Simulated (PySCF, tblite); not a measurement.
# C4H11BOSi: geometry, infrared bands and NMR shifts

Aim: predict the infrared bands and NMR shifts of C4H11BOSi (`[SiH3]OB1CCCC1`).

The runs use tblite 0.8.0 and PySCF 2.14.0, with density-fitted response routines of our own; the level of theory stands in each step. All values are computed, except where a source is named. Atoms are numbered from 0 throughout.

## (1) The starting structure

18 atoms, charge 0, multiplicity 1; geometry from: force field or distance geometry start.

Bonds of the start (Å): Si0–O1 1.71, O1–B2 1.45, B2–C3 1.60, C3–C4 1.50, C4–C5 1.53, C5–C6 1.53, C6–B2 1.60, Si0–H7 1.46, Si0–H8 1.47, Si0–H9 1.45, C3–H10 1.11, C3–H11 1.11, C4–H12 1.11, C4–H13 1.09, C5–H14 1.11, C5–H15 1.09, C6–H16 1.10, C6–H17 1.09.

## (2) Relaxing the molecule with GFN2-xTB

What the job is given:

```
{"job": {"kind": "relax", "xc": "GFN2-xTB", "basis": "xTB"}, "charge": 0, "multiplicity": 1}
Si     2.954100    -0.595200    -0.159100
O      1.410200    -1.325500    -0.206600
B      0.321600    -0.392800     0.022500
C     -1.128100    -0.893100     0.474200
C     -1.983100    -0.317000    -0.620600
C     -1.502600     1.130700    -0.605200
C      0.012700     0.984500    -0.733400
H      3.848800    -1.114400     0.864600
H      2.750200     0.832600     0.135100
H      3.588800    -0.781100    -1.445100
H     -1.363800    -0.418000     1.446100
H     -1.191800    -2.000500     0.542100
H     -1.745400    -0.796000    -1.597300
H     -3.054500    -0.367300    -0.411800
H     -1.770300     1.578800     0.372700
H     -1.925000     1.718800    -1.423300
H      0.313400     0.968700    -1.787000
H      0.456100     1.793300    -0.144400
```

On the command line:

```sh
$ OMP_NUM_THREADS=1 python probes_run.py task.json out
```

One launch serves the whole session: the jobs run in the order shown.

Standard output:

```text
step      E/eV     max force
  0    -578.70266    3.405
  1    -579.02573    2.204
  2    -579.23319    1.556
  3    -579.30708    1.018
  4    -579.39243    0.681
  5    -579.42649    0.757
  6    -579.48528    0.613
  7    -579.51375    0.491
  8    -579.53907    0.433
  9    -579.55958    0.422
 10    -579.58478    0.415
 11    -579.61378    0.472
 12    -579.64383    0.415
 13    -579.66354    0.299
 14    -579.67476    0.265
 15    -579.68601    0.263
 16    -579.69955    0.330
 17    -579.71203    0.313
 18    -579.72176    0.214
 19    -579.72986    0.220
 20    -579.73841    0.257
 21    -579.74808    0.296
 22    -579.75624    0.231
 23    -579.76142    0.157
 24    -579.76526    0.132
 25    -579.76885    0.143
 26    -579.77210    0.169
 27    -579.77521    0.137
 28    -579.77843    0.134
 29    -579.78173    0.131
 30    -579.78454    0.115
 31    -579.78650    0.087
 32    -579.78800    0.087
 33    -579.78949    0.085
 34    -579.79080    0.075
 35    -579.79182    0.082
 36    -579.79272    0.084
 37    -579.79373    0.083
 38    -579.79481    0.087
 39    -579.79571    0.070
 40    -579.79637    0.056
 41    -579.79698    0.058
 42    -579.79775    0.075
 43    -579.79867    0.076
 44    -579.79951    0.069
 45    -579.80036    0.067
 46    -579.80134    0.073
 47    -579.80245    0.097
 48    -579.80352    0.082
 49    -579.80450    0.076
 50    -579.80556    0.098
 51    -579.80694    0.107
 52    -579.80860    0.102
 53    -579.81026    0.087
 54    -579.81174    0.099
 55    -579.81305    0.110
 56    -579.81405    0.085
 57    -579.81480    0.062
 58    -579.81542    0.069
 59    -579.81611    0.081
 60    -579.81676    0.049
 61    -579.81713    0.041
 62    -579.81735    0.043
 63    -579.81753    0.047
 64    -579.81775    0.045
 65    -579.81796    0.032
 66    -579.81810    0.022
 67    -579.81818    0.021
 68    -579.81824    0.017
 69    -579.81831    0.020
 70    -579.81839    0.021
 71    -579.81849    0.025
 72    -579.81865    0.036
 73    -579.81885    0.039
 74    -579.81906    0.032
 75    -579.81920    0.030
 76    -579.81928    0.022
 77    -579.81938    0.024
 78    -579.81953    0.032
 79    -579.81970    0.027
 80    -579.81985    0.023
 81    -579.81994    0.020
 82    -579.82001    0.018
 83    -579.82007    0.017
 84    -579.82013    0.018
 85    -579.82019    0.016
 86    -579.82025    0.021
 87    -579.82033    0.023
 88    -579.82042    0.021
 89    -579.82050    0.018
 90    -579.82056    0.018
 91    -579.82061    0.015
 92    -579.82065    0.016
 93    -579.82068    0.016
 94    -579.82073    0.016
 95    -579.82079    0.020
 96    -579.82086    0.019
 97    -579.82093    0.021
 98    -579.82099    0.022
 99    -579.82104    0.022
100    -579.82111    0.018
101    -579.82117    0.020
102    -579.82125    0.025
103    -579.82135    0.024
104    -579.82147    0.024
105    -579.82159    0.026
106    -579.82170    0.021
107    -579.82177    0.022
108    -579.82187    0.024
109    -579.82204    0.036
110    -579.82234    0.053
111    -579.82276    0.060
112    -579.82321    0.053
113    -579.82365    0.055
114    -579.82395    0.048
115    -579.82424    0.061
116    -579.82472    0.059
117    -579.82533    0.042
118    -579.82549    0.035
119    -579.82560    0.019
120    -579.82567    0.018
121    -579.82572    0.018
122    -579.82575    0.017
123    -579.82581    0.020
124    -579.82587    0.014
125    -579.82592    0.011
126    -579.82594    0.011
127    -579.82597    0.009
```

The steps of the relaxation: (not every step is listed)

```tsv
step	energy from step 0 (eV)	largest force (eV/Å)
0	0.0000	3.4049
1	-0.3231	2.2041
2	-0.5305	1.5560
3	-0.6044	1.0181
4	-0.6898	0.6811
5	-0.7238	0.7571
6	-0.7826	0.6126
7	-0.8111	0.4909
8	-0.8364	0.4330
19	-1.0272	0.2201
30	-1.0819	0.1155
41	-1.0943	0.0584
52	-1.1059	0.1024
63	-1.1149	0.0472
74	-1.1164	0.0320
85	-1.1175	0.0161
96	-1.1182	0.0193
107	-1.1191	0.0222
118	-1.1228	0.0346
122	-1.1231	0.0173
123	-1.1232	0.0195
124	-1.1232	0.0144
125	-1.1233	0.0112
126	-1.1233	0.0114
127	-1.1233	0.0085
```

Close pairs (by a distance rule), those that changed most:

```tsv
bond	before (Å)	after (Å)	change (Å)
O1–B2	1.452	1.318	-0.134
Si0–O1	1.709	1.611	-0.097
C3–C4	1.504	1.537	+0.033
C4–H12	1.114	1.092	-0.022
C3–H11	1.111	1.090	-0.022
C5–H14	1.108	1.092	-0.017
Si0–H9	1.446	1.461	+0.015
C3–H10	1.107	1.093	-0.014
```

The end geometry stands in the next job.

## (3) Vibrational analysis with GFN2-xTB

What the job is given:

```
{"job": {"kind": "ir", "xc": "GFN2-xTB", "basis": "xTB"}, "charge": 0, "multiplicity": 1}
Si     3.177346    -0.564166     0.072631
O      1.570887    -0.667354     0.003860
B      0.333615    -0.270209    -0.214295
C     -0.990909    -1.077252     0.167160
C     -2.115895    -0.274675    -0.504676
C     -1.630623     1.177540    -0.527115
C     -0.137794     1.103858    -0.878962
H      3.516767    -1.080367     1.397803
H      3.637024     0.818759    -0.084661
H      3.652522    -1.405794    -1.023194
H     -1.124596    -1.061097     1.251876
H     -1.010324    -2.125995    -0.127930
H     -2.245906    -0.625352    -1.530309
H     -3.071996    -0.375842     0.010079
H     -1.744099     1.611433     0.468409
H     -2.201737     1.786364    -1.228960
H     -0.024240     1.039570    -1.964400
H      0.401198     1.996896    -0.563732
```

Standard output:

```text
mode    cm-1     km/mol
  1      42.5      0.01
  2      60.2      0.27
  3      63.1      0.16
  4     134.7      1.78
  5     226.9      0.00
  6     329.6      3.19
  7     352.0      0.90
  8     395.5      5.86
  9     556.8     10.76
 10     587.7     41.16
 11     612.6     32.58
 12     626.1     86.45
 13     736.7      2.32
 14     757.8    222.72
 15     790.6    169.61
 16     819.7    173.58
 17     820.4    315.80
 18     886.1     28.28
 19     914.0     68.19
 20     931.5     23.38
 21     953.2      0.13
 22    1005.6     40.84
 23    1050.3     13.88
 24    1067.6     88.22
 25    1097.8      1.30
 26    1136.8      0.30
 27    1203.5      0.81
 28    1205.9      0.96
 29    1258.7      4.10
 30    1267.8      2.02
 31    1316.5      3.27
 32    1326.3      8.59
 33    1428.5    848.08
 34    1466.6     14.35
 35    1467.9     10.81
 36    1494.6      0.43
 37    1504.3      0.03
 38    2226.8    359.89
 39    2265.8    371.41
 40    2281.4    121.91
 41    2953.9      7.91
 42    2956.6     16.25
 43    2966.6      3.18
 44    2981.2    153.97
 45    2983.9     21.44
 46    2990.8    106.08
 47    3000.1     18.88
 48    3002.8     84.82
```

Hardware: 1 thread of Intel Xeon at 2.60GHz, shared host.

The strongest bands and the atoms that carry them (share of the mass-weighted mode):

```tsv
cm⁻¹	km/mol	atoms
758	222.7	H9 51 %, H7 42 %
791	169.6	H8 58 %, H7 17 %, H9 17 %
820	173.6	B2 14 %
820	315.8	H7 28 %, H8 22 %, H9 17 %
1428	848.1	B2 53 %, O1 39 %
2227	359.9	H8 87 %
2266	371.4	H7 66 %, H9 28 %
2981	154.0	H12 25 %, H14 19 %, H13 17 %, H15 15 %
```

## (4) NMR shieldings: PBE0/pcSseg-1

Same as in step 3 but for these lines:

```diff
@@ -1,2 +1,2 @@
-{"job": {"kind": "ir", "xc": "GFN2-xTB", "basis": "xTB"}, "charge": 0, "multiplicity": 1}
+{"job": {"kind": "nmr", "xc": "PBE0", "basis": "pcSseg-1"}, "charge": 0, "multiplicity": 1}
 Si     3.177346    -0.564166     0.072631
```

Level: GIAO PBE0/pcSseg-1 NMR shielding, non-relativistic, gas phase.

Standard output:

```text
coarse grid: 14960 points
cycle   1  E = -548.0558899511  dE =  7.857e-01  |g| = 7.574e-01  |ddm| = 3.677e+00
cycle   2  E = -547.9314587484  dE =  1.244e-01  |g| = 1.110e+00  |ddm| = 1.414e+00
cycle   3  E = -548.1689515072  dE = -2.375e-01  |g| = 1.148e-01  |ddm| = 9.291e-01
cycle   4  E = -548.1712834044  dE = -2.332e-03  |g| = 4.431e-02  |ddm| = 1.114e-01
cycle   5  E = -548.1717400060  dE = -4.566e-04  |g| = 7.016e-03  |ddm| = 3.961e-02
cycle   6  E = -548.1717504520  dE = -1.045e-05  |g| = 1.654e-03  |ddm| = 8.520e-03
cycle   7  E = -548.1717510997  dE = -6.478e-07  |g| = 3.810e-04  |ddm| = 1.637e-03
final grid: 138272 points
cycle   8  E = -548.2212966375  dE = -3.949e-05  |g| = 1.025e-02  |ddm| = 2.956e-02
cycle   9  E = -548.2212714356  dE =  2.520e-05  |g| = 1.530e-02  |ddm| = 1.773e-02
cycle  10  E = -548.2213192137  dE = -4.778e-05  |g| = 1.151e-03  |ddm| = 1.061e-02
cycle  11  E = -548.2213194786  dE = -2.649e-07  |g| = 2.482e-04  |ddm| = 1.073e-03
cycle  12  E = -548.2213194905  dE = -1.193e-08  |g| = 4.289e-05  |ddm| = 2.259e-04
cycle  13  E = -548.2213194909  dE = -3.665e-10  |g| = 1.353e-05  |ddm| = 5.527e-05
converged SCF energy = -548.2213194909

GIAO shielding tensors (ppm)
atom      isotropic    diamagn.    paramagn.     s11        s22        s33       span
  0 Si     393.874     879.505    -485.631    355.154    366.007    460.462    105.308
  1 O      191.354     393.471    -202.117     40.793    146.117    387.151    346.358
  2 B       41.067     190.976    -149.909     -5.859     47.977     81.083     86.942
  3 C      164.351     253.977     -89.626    153.532    165.654    173.866     20.333
  4 C      157.138     248.121     -90.983    138.120    162.147    171.146     33.026
  5 C      156.918     247.891     -90.974    137.432    161.949    171.372     33.939
  6 C      165.543     254.508     -88.965    153.259    167.513    175.855     22.596
  7 H       26.437      28.582      -2.145     22.977     25.094     31.240      8.263
  8 H       26.391      29.007      -2.616     23.076     25.499     30.598      7.522
  9 H       26.473      28.394      -1.920     23.162     25.012     31.247      8.085
 10 H       31.092      32.048      -0.956     26.473     29.477     37.327     10.854
 11 H       30.778      31.495      -0.717     26.144     29.363     36.827     10.683
 12 H       30.308      30.802      -0.494     25.696     28.756     36.473     10.777
 13 H       29.724      29.698       0.026     24.977     27.666     36.530     11.553
 14 H       30.361      31.331      -0.970     25.742     28.807     36.535     10.793
 15 H       29.701      29.770      -0.069     24.941     27.684     36.478     11.538
 16 H       31.226      31.902      -0.676     26.496     29.703     37.479     10.983
 17 H       30.811      32.586      -1.775     26.135     29.687     36.612     10.477
```

Run time: 26 s. Hardware: 1 thread of Intel Xeon at 2.60GHz, shared host; peak memory 0.82 GiB.

Shifts follow as δ = σ(reference) − σ, with reference shieldings (ppm) from runs at the same level and on the same kind of geometry: 1H TMS 31.72, 13C TMS 186.9, 29Si TMS 349.2, 17O H2O 336.1, 11B BF3·OEt2 100.1. The references are single molecules in the gas phase, so shifts against H2O, NH3, PH3, H3PO4 or CFCl3 are not on the usual liquid scales and can be off by tens of ppm. Atoms listed in one row are averaged.

```tsv
atoms	environment	σ (ppm)	δ (ppm)	δ scaled to CDCl3
C4, C5	sp3 CH2 in a ring	157.0	29.9	27.3
C3, C6	sp3 CH2 bonded to B	164.9	22.0	19.5
H7, H8, H9	hydrogen on a silicon bonded to O	26.43	5.28	–
H12, H13, H14, H15	hydrogen on an sp3 CH2 in a ring	30.02	1.69	1.70
H10, H11, H16, H17	hydrogen on an sp3 CH2 bonded to B	30.98	0.74	0.80
Si0	silicon bonded to O, 3 H	393.9	-44.7	–
O1	oxygen bonded to B, Si	191.4	144.7	–
B2	boron bonded to 2 C, O, in a 5-membered ring	41.1	59.0	–
```

The scaled column applies a straight-line fit of computed shieldings to shifts measured in CDCl3 (root-mean-square error 0.16 ppm for H, 1.9 ppm for C).

Charges from the same density, by scheme (e):

```tsv
atoms	Mulliken	IAO	Hirshfeld	ESP fit
Si0	0.68	0.90	0.41	0.60
O1	-0.55	-0.60	-0.24	-0.60
B2	0.65	0.42	0.24	0.69
C3, C6	-0.49	-0.44	-0.15	-0.29
C4, C5	-0.22	-0.25	-0.07	-0.03
```

Mayer bond orders: Si0–O1 0.92, O1–B2 1.18, B2–C3 0.95, C3–C4 1.04, C4–C5 1.02, C5–C6 1.04, C6–B2 0.95.

Ring of atoms B2, C3, C4, C5, C6: NICS(0) -0.4, NICS(1) -2.8, NICS(1)zz -2.1 ppm (means of both faces).

## (5) Summary of results

```
                                                               quantity                  value
                              strongest single infrared mode (GFN2-xTB)  1428 cm⁻¹, 848 km/mol
                                           zero-point energy (GFN2-xTB)          89.4 kcal/mol
13C shifts against TMS (PBE0/pcSseg-1, means over atoms taken as alike)         29.9, 22.0 ppm
 1H shifts against TMS (PBE0/pcSseg-1, means over atoms taken as alike)   5.28, 1.69, 0.74 ppm
                                29Si shifts against TMS (PBE0/pcSseg-1)              -44.7 ppm
                                 17O shifts against H2O (PBE0/pcSseg-1)              144.7 ppm
                            11B shifts against BF3·OEt2 (PBE0/pcSseg-1)               59.0 ppm
```

**Reading.** Relaxing lowered the energy by 1.123 eV in 127 steps; the close pair that moved most is O1–B2, from 1.452 to 1.318 Å. No mode is imaginary among the 48: a minimum at this level. The strongest single mode, at 1428 cm⁻¹, moves mainly B2 and O1. Unscaled tight-binding wavenumbers are off by several per cent, some by more. Its intensities can rank the bands wrongly. At PBE0/pcSseg-1: Shielding is most anisotropic at O1 (span 346 ppm, paramagnetic term -202 ppm).
